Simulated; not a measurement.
# Cr2B3: what a guessed cell relaxes into, part 2 of 2

Where does this trial cell of Cr2B3 go when cell and atoms are let free?

DFT PBE, scalar-relativistic, plane waves, PAW. Earlier steps stand in the parts before.

**4. Final relaxation**

The end of the coarse run is made exact in the group found at a tolerance of 0.06 Å and reduced to its primitive cell.

Contents of input.yaml:

```yaml
crystal:
  lattice:
    - [4.0189312397, 0.0, 0.0]
    - [-2.0094656198, 3.4804965496, 0.0]
    - [0.0, 0.0, 4.4544257215]
  atoms:
    - { symbol: Cr, position: [0.0, 0.0, 0.5], spin: -0.73 }
    - { symbol: Cr, position: [0.0, 0.0, 0.0], spin: 3.1 }
    - { symbol: B, position: [0.5, 0.5, 0.5] }
    - { symbol: B, position: [0.5, 0.0, 0.5] }
    - { symbol: B, position: [0.0, 0.5, 0.5] }
basis:
  ecutwfc: 420
kpoints:
  mp_grid: { grid: [12, 12, 8] }
hamiltonian:
  xc: pbe
scf:
  occupations: { method: gaussian, width: 0.1 }
output:
  forces: true
  stress: true
  eigenvalues: true
  populations: true
magnetization:
  spin_polarized: true
relax:
  adjacent_minimum: "off"
  f_tol: 0.01
  max_steps: 80
  cell: { stress_tol: 0.05 }
```

Started as:

```bash
$ dft run input.yaml --threads 1 --pin off --max-ram 2560MiB --backend cpu --events-out ev --progress --plain --runs-dir out
```

What it wrote, cut to the lines that bear on the results:

```text
Warning: RAYON_NUM_THREADS=1 ignored (pool sized by the plan → 1); use --threads N
[...]
Pseudopotentials: kind: paw
Pseudopotential: Cr, paw, valence charge 14, recommended cutoff 420 eV (normal), Cr.paw
Pseudopotential: B, paw, valence charge 3, recommended cutoff 420 eV (normal), B.paw
Functional definition: PBE
[...]
Crystal: 5 atoms, lattice volume = 62.308 Å³
Basis set: ecut = 420 eV, 1215 PW (Γ), exchange–correlation on 54×54×60 points (8 copies of the dense FFT grid, shifted against one another)
Bands: 26, of which v1, the nominal top of the filled ones, is band 19 counted from 1 (18 counted from 0)
Symmetry: 24 space group operations
Space group: P6/mmm (ITA 191), of the structure as read, at distance tolerance 4.0e-5 Å
Magnetic group: BNS 191.233 (UNI 1463), of the structure as read, at distance tolerance 4.0e-5 Å
k-points: 95 of 1152
[...]
Starting moments: Σ|m| = 3.83 μB on 2 of 5 sites
[...]
  F+E_penalty+E_count = -7219.11902187 eV   max|allowed force component| = 1.004e-30 eV/Å   (the final SCF, on the basis selected at the relaxed cell)
  cell:  # Å, volume = 62.2653 Å³
    - [4.017543513246749, -2.885758201465296e-11, -5.857214757709487e-34]
    - [-2.0087717565983834, 3.479294743295497, -7.216386172522495e-34]
    - [-1.2983814112517339e-33, -1.2983814112517339e-33, 4.454448548566187]
  atoms:
    - { symbol: Cr, position: [1.8784172945872836e-37, 5.789384371895011e-38, 0.5] }
    - { symbol: Cr, position: [-2.0272645029348164e-36, 3.4553365059966183e-37, 4.6163783607687995e-37] }
    - { symbol: B, position: [0.5000000000000001, 0.5, 0.5] }
    - { symbol: B, position: [0.5, -8.07793380359449e-28, 0.5] }
    - { symbol: B, position: [2.7755575615628914e-17, 0.5, 0.5] }
--- Löwdin populations: 5 sites ---
  site symbol       q [e]    m [muB]
     0     Cr     13.7150    -0.8921
     1     Cr     13.2699     3.5466
     2      B      3.2956    -0.0091
     3      B      3.2956    -0.0091
     4      B      3.2956    -0.0091
  spilling = 0.003468 (of n_electrons = 37.000000)
```

It took 85 s on 1 thread of Arm Neoverse V2, shared host; peak memory 0.52 GiB.

The steps of the relaxation:

| step | E - E(step 1) (eV/cell) | largest force component (eV/Å) | pressure (GPa) | volume (Å³) |
| --- | --- | --- | --- | --- |
| 1 | 0.0000 | 0.0000 | -0.12 | 62.31 |
| 2 | 0.0000 | 0.0000 | -0.05 | 62.28 |
| 3 | -0.0001 | 0.0000 | 0.00 | 62.27 |
| 4 | 0.0000 | 0.0000 | 0.00 | 62.27 |

Step 1 is the start. Step 4 repeats the geometry before it on a plane-wave basis chosen anew for that cell, so its energy need not be comparable with the rows above.

|  | before | after | change |
| --- | --- | --- | --- |
| a (Å) | 4.019 | 4.018 | 0.0 % |
| b (Å) | 4.019 | 4.018 | 0.0 % |
| c (Å) | 4.454 | 4.454 | 0.0 % |
| volume (Å³/atom) | 12.46 | 12.45 | -0.1 % |
| shortest distance (Å) | 2.009 | 2.009 | 0.0 % |
| space group (0.01 Å) | P6/mmm | P6/mmm | same |

Forces and stress were held to the start's 24 operations: a distortion of lower symmetry was not tested.

By site:

| atom | moment in the atom's sphere (μB) | Löwdin electrons |
| --- | --- | --- |
| Cr1 | -0.65 | 13.71 |
| Cr2 | 2.81 | 13.27 |
| B3 | 0.00 | 3.30 |
| B4 | 0.00 | 3.30 |
| B5 | 0.00 | 3.30 |

**5. A further run, with the input changed**

input.yaml, as its differences from that of step 4:

```diff
@@ -11,4 +11,5 @@
     - { symbol: B, position: [0.0, 0.5, 0.5] }
+  symmetry: { detect: false }
 basis:
-  ecutwfc: 420
+  ecutwfc: "22.0 Ry"
 kpoints:
@@ -16,3 +17,3 @@
 hamiltonian:
-  xc: pbe
+  xc: pbesol
 scf:
@@ -21,5 +22,4 @@
   forces: true
+  eigenvalues: true
   stress: true
-  eigenvalues: true
-  populations: true
 magnetization:
```

Started as:

```bash
$ dft run input.yaml --threads 1 --pin off --max-ram 2560MiB --backend cpu --events-out ev --progress --plain --runs-dir out
```

What it wrote:

```text
Warning: basis.ecutwfc = 299.325248705868 eV is below the records' recommended 420 eV, and the density's cutoff is lower with it unless basis.ecutrho_ratio is high enough to keep the records' density cutoff: compare with a run at a higher cutoff
Warning: RAYON_NUM_THREADS=1 ignored (pool sized by the plan → 1); use --threads N
The last accepted step is kept in <dir> (removed where the run ends without a failure and the disk answers)
the start keeps a symmetry that the run doesn't impose, so 5 atoms are moved at random by 1.00e-2 Å, to let the relaxation leave a saddle point. relax.escape_saddle: false keeps them in place
[... 4 set-up lines as earlier in the session ...]
Functional definition: PBEsol
  exchange = pbesol_x
  correlation = pbesol_c
Crystal: 5 atoms, lattice volume = 62.308 Å³
Basis set: ecut = 299.325248705868 eV, 733 PW (Γ), exchange–correlation on 48×48×54 points (8 copies of the dense FFT grid, shifted against one another)
Bands: 26, of which v1, the nominal top of the filled ones, is band 19 counted from 1 (18 counted from 0)
Symmetry: 1 space group operations
k-points: 580 of 1152 (time reversal used)
[... 3 set-up lines as earlier in the session ...]
PAW frozen core: Cr, regenerated for the run's functional, and the local potential with it (the file was generated under x = pbe(κ = 0.804, μ = 0.2195149727645171), c = pbe(β = 0.06672455060314922))
PAW frozen core: B, regenerated for the run's functional, and the local potential with it (the file was generated under x = pbe(κ = 0.804, μ = 0.2195149727645171), c = pbe(β = 0.06672455060314922))
[... 3 set-up lines as earlier in the session ...]
Starting moments: Σ|m| = 3.83 μB on 2 of 5 sites
[... 1 set-up line as earlier in the session ...]
Functional: x = pbesol(κ = 0.804, μ = 0.12345679012345678), c = pbesol(β = 0.046)
SCF iter   1: F=—  HF=-7157.316279 eV  |F-HF|=—  |Δ(HF+E_count)|=         —  Δρ=8.67e-2 (↑8.67e-2 ↓8.26e-2)  dr2=2.49e1  dr2_m=1.21e-1  M=2.264 μB ∫|m|=3.348 μB  β_m=0.30  ethr=3.10e-3  ⟨swp⟩=5.0  Hψ=115325  notcnv=0
Mixer restart at iter 1: flushing history
preconditioner: auto → Kerker (q_TF=auto, 2.501 Å⁻¹)  [metal: Δε(μ)=0.014 eV  Ē_g=7.318 eV  σ=0.100 eV  W_gap=0.08  n_scr=20 (ndim 8)  ℏωp=21.6 eV  f_vac=0.000  D(μ)=2.67/eV (n_scr^D=20)]
spin=Collinear: Kerker preconditioning applied to the charge; magnetization (m = ρ↑ − ρ↓) channel mixes plain (no charge-response kernel on spin).
SCF iter   2: F=—  HF=-7152.580487 eV  |F-HF|=—  |Δ(HF+E_count)|=    4.74e0  Δρ=4.08e-2 (↑3.52e-2 ↓4.08e-2)  dr2=6.72e0  dr2_m=9.27e-2  M=2.357 μB ∫|m|=3.575 μB  β_m=0.39  ethr=3.10e-3  ⟨swp⟩=3.0  Hψ=72699  notcnv=0  defer=1982
SCF iter   3: F=—  HF=-7151.352923 eV  |F-HF|=—  |Δ(HF+E_count)|=    1.23e0  Δρ=2.44e-2 (↑2.44e-2 ↓2.17e-2)  dr2=1.87e0  dr2_m=1.14e-1  M=2.520 μB ∫|m|=3.774 μB  β_m=0.70  ethr=3.10e-3  ⟨swp⟩=2.4  Hψ=57440  notcnv=0  defer=1940
SCF iter   4: F=—  HF=-7151.238755 eV  |F-HF|=—  |Δ(HF+E_count)|=   1.14e-1  Δρ=8.21e-3 (↑8.21e-3 ↓6.14e-3)  dr2=1.46e-1  dr2_m=4.54e-3  M=2.701 μB ∫|m|=3.982 μB  β_m=0.85  ethr=3.10e-3  ⟨swp⟩=2.3  Hψ=57873  notcnv=0  defer=1851
SCF iter   5: F=—  HF=-7151.309118 eV  |F-HF|=—  |Δ(HF+E_count)|=         —  Δρ=8.75e-3 (↑6.14e-3 ↓8.75e-3)  dr2=4.32e-2  dr2_m=2.55e-2  M=2.668 μB ∫|m|=4.236 μB  β_m=0.85  ethr=3.95e-4  ⟨swp⟩=2.1  Hψ=60247  notcnv=0  defer=1740
Mixer restart at iter 5: flushing history
SCF iter   6: F=—  HF=-7151.296609 eV  |F-HF|=—  |Δ(HF+E_count)|=   1.25e-2  Δρ=5.76e-3 (↑5.76e-3 ↓3.50e-3)  dr2=5.05e-2  dr2_m=1.11e-3  M=2.652 μB ∫|m|=4.256 μB  β_m=0.80  ethr=1.17e-4  ⟨swp⟩=2.0  Hψ=54894  notcnv=0  defer=1740
SCF iter   7: F=—  HF=-7151.301000 eV  |F-HF|=—  |Δ(HF+E_count)|=   4.39e-3  Δρ=3.47e-3 (↑1.25e-3 ↓3.47e-3)  dr2=1.14e-2  dr2_m=1.33e-3  M=2.652 μB ∫|m|=4.285 μB  β_m=0.76  ethr=1.17e-4  ⟨swp⟩=2.0  Hψ=56615  notcnv=0  defer=1706
SCF iter   8: F=—  HF=-7151.299479 eV  |F-HF|=—  |Δ(HF+E_count)|=   1.52e-3  Δρ=1.54e-3 (↑7.82e-4 ↓1.54e-3)  dr2=2.88e-3  dr2_m=3.33e-4  M=2.654 μB ∫|m|=4.294 μB  β_m=0.87  ethr=3.08e-5  ⟨swp⟩=1.4  Hψ=35882  notcnv=0  defer=1682
[... 6 lines left out ...]
SCF 1 converged in 14 iterations: F = -7151.299402 eV  dr2 = 7.04e-8
relax step   1: F+E_penalty+E_count = -7151.29940209 eV  Δ(F+E_penalty+E_count) = +0.000e0 eV  max|allowed force component| = 4.151e-1 eV/Å  Δτ_max = 0.0000 Å  P = -4.103 GPa  Ω = 62.308 Å³  (14 SCF iters, dr2 threshold 1.00e-7 eV, accepted)
Crystal: 5 atoms, lattice volume = 61.176 Å³
Initial density: handed on by an earlier stage of this run
Starting moments: Σ|m| = 3.83 μB on 2 of 5 sites; this step starts from the density that it was given
Initial wavefunctions: those handed on with the density
[... 2 lines left out ...]
preconditioner: auto → Kerker (q_TF=auto, 2.509 Å⁻¹)  [metal: Δε(μ)=0.001 eV  Ē_g=6.431 eV  σ=0.100 eV  W_gap=0.00  n_scr=20 (ndim 8)  ℏωp=21.8 eV  f_vac=0.001  D(μ)=1.75/eV (n_scr^D=8)]
spin=Collinear: Kerker preconditioning applied to the charge; magnetization (m = ρ↑ − ρ↓) channel mixes plain (no charge-response kernel on spin).
[... 2 lines left out ...]
SCF iter   4: F=—  HF=-7151.414707 eV  |F-HF|=—  |Δ(HF+E_count)|=   3.02e-4  Δρ=3.57e-4 (↑3.57e-4 ↓2.04e-4)  dr2=3.79e-4  dr2_m=7.89e-6  M=2.634 μB ∫|m|=4.193 μB  β_m=0.71  ethr=1.86e-6  ⟨swp⟩=2.2  Hψ=41147  notcnv=0
SCF iter   5: F=—  HF=-7151.414668 eV  |F-HF|=—  |Δ(HF+E_count)|=   3.92e-5  Δρ=2.32e-4 (↑2.32e-4 ↓2.07e-4)  dr2=1.22e-4  dr2_m=1.10e-6  M=2.635 μB ∫|m|=4.193 μB  β_m=0.68  ethr=1.02e-6  ⟨swp⟩=2.0  Hψ=40077  notcnv=0
SCF iter   6: F=—  HF=-7151.414681 eV  |F-HF|=—  |Δ(HF+E_count)|=   1.33e-5  Δρ=1.65e-4 (↑1.65e-4 ↓8.04e-5)  dr2=2.34e-5  dr2_m=3.76e-6  M=2.634 μB ∫|m|=4.192 μB  β_m=0.84  ethr=3.30e-7  ⟨swp⟩=2.3  Hψ=41372  notcnv=0
SCF iter   7: F=—  HF=-7151.414696 eV  |F-HF|=—  |Δ(HF+E_count)|=   1.45e-5  Δρ=3.25e-5 (↑3.25e-5 ↓2.04e-5)  dr2=1.69e-6  dr2_m=1.43e-7  M=2.634 μB ∫|m|=4.193 μB  β_m=0.92  ethr=6.33e-8  ⟨swp⟩=2.0  Hψ=47627  notcnv=0
SCF iter   8: F=—  HF=-7151.414696 eV  |F-HF|=—  |Δ(HF+E_count)|=   4.49e-7  Δρ=7.14e-6 (↑5.91e-6 ↓7.14e-6)  dr2=9.16e-8  dr2_m=6.93e-9  M=2.634 μB ∫|m|=4.193 μB  β_m=0.96  ethr=4.56e-9  ⟨swp⟩=2.1  Hψ=39570  notcnv=0
iter 9 did not close the SCF: its close was put off until two iterations running show no level that it waits for move by more than its bar (scf_convergence_deferred on its scf_iter line)
SCF iter   9: F=-7151.414696 eV  HF=-7151.414696 eV  |F-HF|=2.75e-7  |Δ(HF+E_count)|=   1.12e-7  Δρ=1.00e-5 (↑1.00e-5 ↓8.80e-6)  dr2=2.97e-7  dr2_m=2.05e-9  M=2.634 μB ∫|m|=4.193 μB  β_m=0.98  ethr=2.48e-10  ⟨swp⟩=2.0  Hψ=81235  notcnv=0
iter 10 did not close the SCF: its close was put off until two iterations running show no level that it waits for move by more than its bar (scf_convergence_deferred on its scf_iter line)
SCF iter  10: F=-7151.414696 eV  HF=-7151.414696 eV  |F-HF|=1.34e-8  |Δ(HF+E_count)|=   1.78e-8  Δρ=2.74e-6 (↑2.74e-6 ↓1.27e-6)  dr2=1.42e-8  dr2_m=3.95e-10  M=2.634 μB ∫|m|=4.193 μB  β_m=0.99  ethr=2.48e-10  ⟨swp⟩=1.9  Hψ=76142  notcnv=0
SCF iter  11: F=-7151.414696 eV  HF=-7151.414696 eV  |F-HF|=1.31e-8  |Δ(HF+E_count)|=  6.64e-11  Δρ=2.55e-6 (↑2.55e-6 ↓1.75e-6)  dr2=1.41e-8  dr2_m=2.07e-10  M=2.634 μB ∫|m|=4.193 μB  ethr=3.83e-11  ⟨swp⟩=1.0  Hψ=68998  notcnv=0
SCF 2 converged in 11 iterations: F = -7151.414696 eV  dr2 = 1.41e-8
relax step   2: F+E_penalty+E_count = -7151.41469637 eV  Δ(F+E_penalty+E_count) = -1.153e-1 eV  max|allowed force component| = 1.489e-1 eV/Å  Δτ_max = 0.0153 Å  P = -0.577 GPa  Ω = 61.176 Å³  energy of the carried Pulay correction = +9.384e-2 eV  (11 SCF iters, dr2 threshold 5.00e-7 eV, accepted)
Crystal: 5 atoms, lattice volume = 60.734 Å³
```

Run time: 6.7 min. Hardware: 1 thread of Arm Neoverse V2, shared host.

**6. What went wrong**

The job was cancelled at its limit on wall time. What it printed up to there is unfinished.

The size of the job: 5 atoms, 26 bands, 2 geometry steps done, 25 SCF cycles over all loops.


**7. Outcome**

What follows sums up all 2 parts. Changes of volume or cell count from the first structure of part 1.

```
                              quantity                                                                       value
symmetry at the end (tolerance 0.05 Å)                                                space group P6/mmm (No. 191)
                     conventional cell  a = 4.018 Å, b = 4.018 Å, c = 4.454 Å, α = 90.00°, β = 90.00°, γ = 120.00°
                                volume                                                               12.45 Å³/atom
              energy over the elements                                                               +0.83 eV/atom
                       gap on the mesh                                                                none (metal)
                          total moment                                                                2.64 μB/cell
```

In words: The symmetry goes from space group P-6m2 (No. 187) to space group P6/mmm (No. 191), and the volume per atom grows by 21.0 % from the first guess. The formation energy is positive, so the separate elements lie lower. No finished test with a distortion of lower symmetry is shown, so the end may be a saddle point. Other magnetic orders were not searched.
